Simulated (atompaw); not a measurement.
# Pseudopotential generation for Se: PAW (atompaw), PBE

Task: generate the file, and judge it by its logarithmic derivatives, its ghosts and its cutoff.

The numbers are computed with atompaw 4.2.0.5 (PBE, scalar-relativistic, spin-unpolarised reference atom).

### Step 1. The atom and the settings

The settings as typed:

| Quantity | Value |
| --- | --- |
| element | selenium (Se, Z = 34) |
| type | PAW |
| frozen core | [Ar] 3d10 |
| valence charge | 6 |
| reference configuration | 4s2 4p3.5 (charge +0.5) |
| partial waves | 4s (bound): rc 1.75 bohr; 4s channel at 0.3 Ry: rc 1.75 bohr; 4p (bound): rc 1.35 bohr; 4p channel at 3.6 Ry: rc 1.35 bohr; 4d channel at -0.15 Ry: rc 1.95 bohr; 4d channel at 1.15 Ry: rc 1.95 bohr |
| local potential | troulliermartins scheme with l = 3 at 0.5 Ry, radius 1.60 bohr |
| core correction | smooth core density matched at 1.45 bohr |
| augmentation charge | besselshape compensation charge, radius 1.45 bohr; PAW radius 1.95 bohr; waves and projectors: custom rrkj gramschmidtortho |

### Step 2. Generating the potential

Se.input

```
Se 34
GGA-PBE scalarrelativistic loggrid 1500 logderivrange -4 5 226
4 4 3 0 0 0
4 1 3.5
0 0 0
c
c
c
v
c
c
v
c
2
1.95 1.45 1.60 1.45
y
0.3
n
y
3.6
n
y
-0.15
y
1.15
n
custom rrkj gramschmidtortho besselshape
3 0.5 troulliermartins
1.75
1.75
1.35
1.35
1.95
1.95
PWSCFOUT
UPFDX 0.0125d0 UPFXMIN -7.d0 UPFZMESH 34.d0
END
```

Run with:

```sh
$ atompaw < Se.input > Se.log
```

What the program wrote to the file Se (summary file):

```text
 Completed calculations for Se (AE)

 Exchange-correlation type: GGA, Perdew-Burke-Ernzerhof

 Radial integration grid is logarithmic 
 r0 =   2.4881001E-04 h =   8.4595402E-03   n =      1500 rmax =   8.0000000E+01

 Scalar relativistic calculation

 AEatom converged in  30 iterations
   nz     =  34.00
   delta  =       5.988586130283E-16

 All Electron Orbital energies:         
  n  l      occupancy      energy
  1  0      2.0000000E+00 -9.1948258E+02
  2  0      2.0000000E+00 -1.1849630E+02
  3  0      2.0000000E+00 -1.6060928E+01
  4  0      2.0000000E+00 -1.6093897E+00
  2  1      6.0000000E+00 -1.0426835E+02
  3  1      6.0000000E+00 -1.1611791E+01
  4  1      3.5000000E+00 -7.9311398E-01
  3  2      1.0000000E+01 -4.2721080E+00

 Total energy
   Total                    :    -4859.61027513344288

 ---
 Completed calculations for Se (SC)

 Exchange-correlation type: GGA, Perdew-Burke-Ernzerhof

 Radial integration grid is logarithmic 
 r0 =   2.4881001E-04 h =   8.4595402E-03   n =      1500 rmax =   8.0000000E+01

 Scalar relativistic calculation

 SCatom converged in   2 iterations
   nz     =  34.00
   delta  =       1.267839830334E-17

 Valence Electron Orbital energies:         
  n  l      occupancy      energy
   4  0      2.0000000E+00 -1.6093897E+00
   4  1      3.5000000E+00 -7.9311398E-01

 Total energy
   Total                    :    -4859.61027513337467
   Valence                  :     -188.75586779262221

 PAW parameters: 
       lmax =            2
         rc =    1.9506527537823519     
        irc =         1061
   rc_shape =    1.4506854988493854     
    rc_vloc =    1.6057119502529009     
    rc_core =    1.4506854988493854     
   Vloc: Norm-conserving Troullier-Martins with l= 3;e=   5.0000E-01
   Projector type: RRKJ pseudization + Gram-Schmidt ortho.
   Bessel compensation charge shape zeroed at   1.4507E+00

 Number of basis functions     6
 No.   n  nodes  l      Energy         Cp coeff         Occ
  1    4    3    0   -0.1609390E+01  0.1000000E+01  0.2000000E+01
  2  999    4    0    0.3000000E+00  0.6224527E-02  0.0000000E+00
  3    4    2    1   -0.7931140E+00  0.1000000E+01  0.3500000E+01
  4  999    3    1    0.3600000E+01  0.2570552E-01  0.0000000E+00
  5  999    1    2   -0.1500000E+00  0.1000000E+01  0.0000000E+00
  6  999    2    2    0.1150000E+01  0.1624471E-01  0.0000000E+00

 Eigenvalues of overlap operator (in the basis of projectors):
    1        4.01589906E-03
    2        8.20472403E-01
    3        8.85142806E-01
    4        1.54208300E+00
    5        1.36743741E+01
    6        2.24901223E+01

 Orbital leakage outside PAW augmentation regions
   orb  is_core?  %out_of_sphere
   1 0    T           0.00
   2 0    T           0.00
   3 0    T           0.00
   4 0    F          34.14
   2 1    T           0.00
   3 1    T           0.02
   4 1    F          55.91
   3 2    T           0.31

 Summary of PAW energies
   Total valence energy     :   -188.75589009060982
   Smooth energy            :     30.72671955694884
   One center               :   -219.48260964755866
   Smooth kinetic           :      6.00770584569331
   Vloc energy              :     -1.57873488011348
   Smooth exch-corr         :     -7.58212371777634
   One-center xc            :   -167.74130930216052
```

Run time: 3.2 s. Hardware: 1 thread of Intel Xeon Platinum 8488C, shared host.

All-electron and pseudo partial waves u(r) = r·R(r), from the program's wave files:

```tsv
r (bohr)	4p AE	4p PS
0.075	0.1797	0.0011
0.150	0.1424	0.0046
0.225	-0.0444	0.0111
0.300	-0.2144	0.0212
0.375	-0.3071	0.0358
0.450	-0.3212	0.0560
0.525	-0.2763	0.0824
0.600	-0.1940	0.1156
0.675	-0.0917	0.1557
0.750	0.0180	0.2023
0.825	0.1269	0.2547
0.900	0.2298	0.3116
0.975	0.3238	0.3711
1.050	0.4074	0.4314
1.125	0.4801	0.4900
1.200	0.5422	0.5451
1.275	0.5940	0.5944
1.350	0.6363	0.6363
1.425	0.6698	0.6698
1.500	0.6953	0.6953
1.575	0.7135	0.7135
1.650	0.7254	0.7254
1.725	0.7315	0.7315
1.800	0.7326	0.7326
1.875	0.7294	0.7294
1.950	0.7226	0.7226
```

### Step 3. Logarithmic derivatives

Taken from the files of the generation run. The phase is arctan(r·u′/u) with u = r·R, unwrapped, with energies in Ry. A pole is an energy at which the radial function vanishes at the test radius. The pseudo phase is shifted by a multiple of π to meet the all-electron one at the reference energy. Levels narrower than the energy grid can be missing from the poles. The last column is the largest difference on the grid between −1 and +1 Ry.

| channel | radius (bohr) | reference (Ry) | poles AE | poles PS | window around the reference with phases within 0.05 rad (Ry) | largest difference near zero (rad) |
| --- | --- | --- | --- | --- | --- | --- |
| s | 1.95 | -1.61 | 0.73 | 0.73, 3.91 | below 3.6 | 0.000 |
| p | 1.95 | -0.79 | 2.39 | -1.46, 2.39 | above -1.4 | 0.001 |
| d | 1.95 | -0.15 | none | 3.21 | -3.9 to 2.8 | 0.001 |

Phases (rad) along the scan:

```tsv
E (Ry)	p AE	p PS	s AE	s PS
-4.00	1.234	4.373	1.140	1.140
-3.52	1.194	4.334	1.051	1.051
-3.04	1.140	4.278	0.894	0.894
-2.56	1.059	4.196	0.573	0.573
-2.08	0.926	4.061	-0.104	-0.104
-1.60	0.681	3.800	-0.829	-0.829
-1.12	0.189	0.192	-1.190	-1.190
-0.64	-0.518	-0.518	-1.363	-1.363
-0.16	-0.999	-0.998	-1.463	-1.463
0.32	-1.240	-1.239	-1.529	-1.529
0.80	-1.372	-1.372	-1.577	-1.577
1.28	-1.456	-1.455	-1.616	-1.616
1.76	-1.514	-1.514	-1.650	-1.651
2.24	-1.559	-1.559	-1.682	-1.683
2.72	-1.596	-1.596	-1.714	-1.717
3.20	-1.628	-1.628	-1.748	-1.758
3.68	-1.658	-1.658	-1.786	-1.858
4.16	-1.688	-1.688	-1.831	-4.908
4.64	-1.719	-1.719	-1.889	-4.984
```

### Step 4. Cutoff and ghost test in a Bessel basis

A separate test, outside the generator: the pseudo-atom's Hamiltonian at the reference potential is diagonalised in spherical Bessel functions j_l(qr) that vanish at 20 bohr, with q² up to the cutoff.

All-electron valence levels (Ry): 4s -1.6094, 4p -0.7931. The lowest levels of each channel (Ry) by cutoff; the last column sums, over occupied levels, occupation times the distance from the level at 400 Ry. A positive value at high cutoff is not a bound level.

```tsv
cutoff (Ry)	s #1	p #1	p #2	d #1	f #1	Σ f·Δε (mRy)
8	-1.6088	-0.7826	-0.0882	-0.0545	0.0375	38.1
15	-1.6092	-0.7862	-0.0885	-0.0550	0.0375	24.9
21	-1.6093	-0.7901	-0.0888	-0.0551	0.0375	11.0
25	-1.6094	-0.7918	-0.0890	-0.0551	0.0375	4.8
35	-1.6094	-0.7929	-0.0892	-0.0551	0.0375	0.7
45	-1.6094	-0.9915	-0.7928	-0.0551	0.0375	1.2
50	-1.6095	-1.2426	-0.7930	-0.0551	0.0375	0.5
60	-1.6095	-1.4208	-0.7931	-0.0551	0.0375	0.2
400	-1.6095	-1.4686	-0.7931	-0.0551	0.0375	0.0
```

The sum stays within 10 mRy from 25 Ry and within 1 mRy from 50 Ry. The sum leaves out empty levels, which can need more. Ghost test: ghost state, bound below the all-electron valence or empty levels of the same l: p at -20.0 eV.

### Step 5. Outcome

| quantity | value |
| --- | --- |
| cutoffs for 10 and 1 mRy, occupied levels | 25 Ry and 50 Ry |
| bound ghosts | p at -19.98 eV |
| largest phase difference near zero energy, channels read | 0.001 rad |
| lowest eigenvalue of the overlap (Bessel basis) | 0.341 (s) |
| share of valence orbitals outside the PAW sphere | 4s 34 %, 4p 56 % |
| UPF file | written |

**Reading.** A bound ghost (p) makes it unfit for use: electrons can fall into a state that the atom doesn't have. By its cutoff, 25 Ry for the looser tolerance, it is soft on the atom at that tolerance. The slowest occupied level is 4p: taken alone it needs 30 Ry to come within 1 mRy, against 8 Ry for 4s. Near zero energy the phases of the channels with partial waves agree within 0.001 rad. All of this concerns the isolated atom, not yet a solid.
